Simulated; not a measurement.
# NaSe on several prototypes: ranking of structure types by relaxed energy from a Python script

The task is a ranking of structure types by relaxed energy, for NaSe on several prototypes.

All numbers are computed with the Python package of the program. Level of theory: DFT LDA, plane waves, PAW.

### Step 1. The structure

NaSe P4/mmm: The structure is tetragonal, space group P4/mmm (No. 123). Conventional cell: a = 3.410 Å, b = 3.410 Å, c = 4.604 Å, α = 90.00°, β = 90.00°, γ = 90.00°. Na (site symmetry 4/mmm) has 8 Se at 3.33 Å and 4 Na at 3.41 Å as nearest neighbours. Se (site symmetry 4/mmm) is surrounded by 8 Na at 3.33 Å and 4 Se at 3.41 Å.

NaSe P6_3/mmc: It takes space group P6_3/mmc (No. 194, hexagonal). Conventional cell: a = 4.230 Å, b = 4.230 Å, c = 6.768 Å, α = 90.00°, β = 90.00°, γ = 120.00°. Around Na (site symmetry -3m) lie 6 Se at 2.97 Å and 2 Na at 3.38 Å. Se (site symmetry -6m2) has 6 Na at 2.97 Å as nearest neighbours.

NaSe P6_3mc: The structure is hexagonal, space group P6_3mc (No. 186). The conventional cell has a = 4.520 Å, b = 4.520 Å, c = 7.381 Å, α = 90.00°, β = 90.00°, γ = 120.00°. Na (site symmetry 3m) has 4 Se at 2.77 Å as nearest neighbours. Se (site symmetry 3m) has 4 Na at 2.77 Å as nearest neighbours.

NaSe Fm-3m: It takes space group Fm-3m (No. 225, cubic). The conventional cell has a = 5.990 Å, b = 5.990 Å, c = 5.990 Å, α = 90.00°, β = 90.00°, γ = 90.00°. Na (site symmetry m-3m) has 6 Se at 3.00 Å as nearest neighbours. Se (site symmetry m-3m) has 6 Na at 3.00 Å as nearest neighbours.

The script holds or builds the structure itself.

### Step 2. The script

nase_prototypes.py reads:

```python
"""Relaxed energies of NaSe in several structure types."""

import warnings

import dft
import numpy as np


def cuau(a_site, b_site, a):
    return (
        dft.Lattice.from_parameters(a, a, 1.35 * a, alpha=90, beta=90, gamma=90)
        .space_group(123)
        .atom(a_site, [0, 0, 0])
        .atom(b_site, [0.5, 0.5, 0.5])
    )


def nias(a_site, b_site, a):
    return (
        dft.Lattice.from_parameters(a, a, 1.6 * a, alpha=90, beta=90, gamma=120)
        .space_group(194)
        .atom(a_site, [0, 0, 0])
        .atom(b_site, [1 / 3, 2 / 3, 0.25])
    )


def wurtzite(a_site, b_site, a):
    return (
        dft.Lattice.from_parameters(a, a, 1.633 * a, alpha=90, beta=90, gamma=120)
        .space_group(186)
        .atom(a_site, [1 / 3, 2 / 3, 0])
        .atom(b_site, [1 / 3, 2 / 3, 0.375])
    )


def rocksalt(A, B, a):
    return dft.Crystal.rocksalt(A, B, a=a)


def compute(name, crystal):
    calc = (
        crystal.calculation()
        .functional(dft.Functional.LDA)
        .basis(500)
        .kpoints(spacing=0.27)
        .occupations("gaussian", width=0.02)
        .stress()
        .band_table()
    )
    calc = calc.relax(force_tolerance=0.03, max_steps=60, cell=True)
    return calc.run()


def volume_per_atom(outcome):
    return abs(np.linalg.det(outcome.lattice.cell_ang)) / len(outcome.lattice.sites)


def gap_ev(outcome):
    # nan where the run reports no band edges: a metal, overlapping bands, or a gap that is small against the smearing
    edges = outcome.report.get("band_edges_ev")
    return edges[1] - edges[0] if edges else float("nan")


def main() -> None:
    # starting lattice constants are rough guesses; the relaxation finds the rest
    warnings.simplefilter("ignore", dft.DeckWarning)

    phases = {}
    phases["CuAu"] = cuau("Na", "Se", 3.41)
    phases["NiAs"] = nias("Na", "Se", 4.23)
    phases["wurtzite"] = wurtzite("Na", "Se", 4.52)
    phases["rocksalt"] = rocksalt("Na", "Se", 5.99)

    done = {}
    for name, crystal in phases.items():
        try:
            done[name] = compute(name, crystal)
        except dft.NonConvergedError as error:
            print(name, "did not converge:", str(error)[:120])

    energy = {name: o.report["energy_sigma0_ev"] / len(o.lattice.sites) for name, o in done.items()}
    lowest = min(energy.values())
    rows = [(name, len(o.lattice.sites), 1000 * (energy[name] - lowest), volume_per_atom(o), gap_ev(o)) for name, o in done.items()]
    rows.sort(key=lambda row: row[2])
    print("     phase       atoms  dE (meV/atom)  V (A^3/atom)    gap (eV)")
    for row in rows:
        print(f"{str(row[0]):>10}  {row[1]:10d}  {row[2]:13.1f}  {row[3]:12.3f}  {row[4]:10.2f}")
    print("lowest in energy:", rows[0][0])


if __name__ == "__main__":
    main()
```

### Step 3. What the engine is handed

The engine receives this input (first run):

```yaml
crystal:
  lattice:
    a: 3.41
    b: 3.41
    c: 4.6035
    alpha: 90.0
    beta: 90.0
    gamma: 90.0
  space_group: 123
  atoms:
    - { symbol: Na, position: [0.0, 0.0, 0.0] }
    - { symbol: Se, position: [0.5, 0.5, 0.5] }
basis:
  ecutwfc: 500.0
kpoints:
  mp_grid:
    kspacing: 0.27
hamiltonian:
  xc: lda
scf:
  occupations:
    method: gaussian
    width: 0.02
relax:
  f_tol: 0.03
  max_steps: 60
  cell: {}
output:
  stress: true
  eigenvalues: true
```

### Step 4. Launch

Run with:

```bash
python nase_prototypes.py
```

The log of the run:

```text
     phase       atoms  dE (meV/atom)  V (A^3/atom)    gap (eV)
      CuAu           2            0.0        20.056         nan
      NiAs           4          116.6        21.090         nan
  rocksalt           2          309.8        23.187         nan
  wurtzite           4          402.3        28.357         nan
lowest in energy: CuAu
```

Run time: 3 min. Hardware: 1 thread of Arm Neoverse V1, shared host; peak memory 0.47 GiB.

### Step 5. The runs side by side

One row for each of the 4 runs:

```csv
run,system,space group at the end,energy from run 1 (meV/atom),final volume (Å³/atom),pressure (GPa),SCF cycles in all,CPU time (s)
1,NaSe (2 atoms),P4/mmm,0.00,20.06,-0.01,34,18
2,NaSe (4 atoms),P6_3/mmc,116.64,21.09,0.00,68,63
3,NaSe (4 atoms),P6_3/mmc,402.30,28.36,0.01,70,91
4,NaSe (2 atoms),Fm-3m,309.83,23.19,-0.01,30,9.4
```

Energies are extrapolated to zero smearing width, as in the script. 

### Step 6. The relaxation of run 3, step by step

Relaxation path:

```
step  E - E(step 1) (eV/cell)  largest force component (eV/Å)  pressure (GPa)  volume (Å³)
   1                   0.0000                          0.0256           -0.33       130.60
   2                  -0.0057                          0.0360           -0.12       128.92
   3                  -0.0611                          0.1104            0.42       124.01
   4                  -0.2196                          0.2184            0.34       121.17
   5                  -0.4376                          0.3162            0.13       118.03
   6                  -0.6811                          0.3302            0.06       114.25
   7                  -0.8033                          0.2702            0.77       110.30
   8                  -0.8286                          0.0047            0.09       112.97
   9                  -0.8287                          0.0003            0.00       113.43
  10                  -0.8290                          0.0003            0.01       113.43
```

Step 1 is the start. Step 10 repeats the geometry before it on a plane-wave basis chosen anew for that cell, so its energy need not be comparable with the rows above.

|  | before | after | change |
| --- | --- | --- | --- |
| a (Å) | 4.520 | 4.857 | +7.5 % |
| b (Å) | 4.520 | 4.857 | +7.5 % |
| c (Å) | 7.381 | 5.551 | -24.8 % |
| volume (Å³/atom) | 32.65 | 28.36 | -13.1 % |
| shortest distance (Å) | 2.768 | 2.776 | +0.3 % |
| space group (0.01 Å) | P6_3mc | P6_3/mmc | changed |

### Step 7. The relaxation of run 4, step by step

Relaxation path:

```
step  E - E(step 1) (eV/cell)  largest force component (eV/Å)  pressure (GPa)  volume (Å³)
   1                   0.0000                          0.0000           -3.23        53.73
   2                  -0.0719                          0.0000           -1.53        49.06
   3                  -0.0840                          0.0000            0.60        45.52
   4                  -0.0855                          0.0000           -0.06        46.46
   5                  -0.0856                          0.0000            0.00        46.37
   6                  -0.0854                          0.0000           -0.01        46.37
```

Step 1 is the start. Step 6 repeats the geometry before it on a plane-wave basis chosen anew for that cell, so its energy need not be comparable with the rows above.

Lengths and angles in the start's conventional setting:

|  | before | after | change |
| --- | --- | --- | --- |
| a (Å) | 5.990 | 5.703 | -4.8 % |
| b (Å) | 5.990 | 5.703 | -4.8 % |
| c (Å) | 5.990 | 5.703 | -4.8 % |
| volume (Å³/atom) | 26.87 | 23.19 | -13.7 % |
| shortest distance (Å) | 2.995 | 2.852 | -4.8 % |
| space group (0.01 Å) | Fm-3m | Fm-3m | same |

Forces and stress were held to the start's 48 operations: a distortion of lower symmetry was not tested.

### Step 8. Results

```
        quantity           value
   runs compared               4
          lowest  run 1 (P4/mmm)
next above it by  116.6 meV/atom
```

Of those tried, run 1 (P4/mmm) is lowest; run 2 (P6_3/mmc) lies 116.6 meV/atom above it. In CPU time, run 3 cost about 9.7 times as much as run 4. In run 3, over 8 moves the cell shrank by 13.1 % in volume, and within 0.02 Å the space group became P6_3/mmc. In run 4, over 4 moves the cell shrank by 13.7 % in volume, and the space group stayed Fm-3m. Reading the output:
- A cell here holds an odd number of electrons and is run without spin, so a magnetic state may lie lower.
- The cells are built on prototypes, so they need not be phases found in nature. Rows bear the name of their start, and a relaxation keeps or raises the symmetry. Differences under about 40 meV an atom lie within the error of mesh and functional.
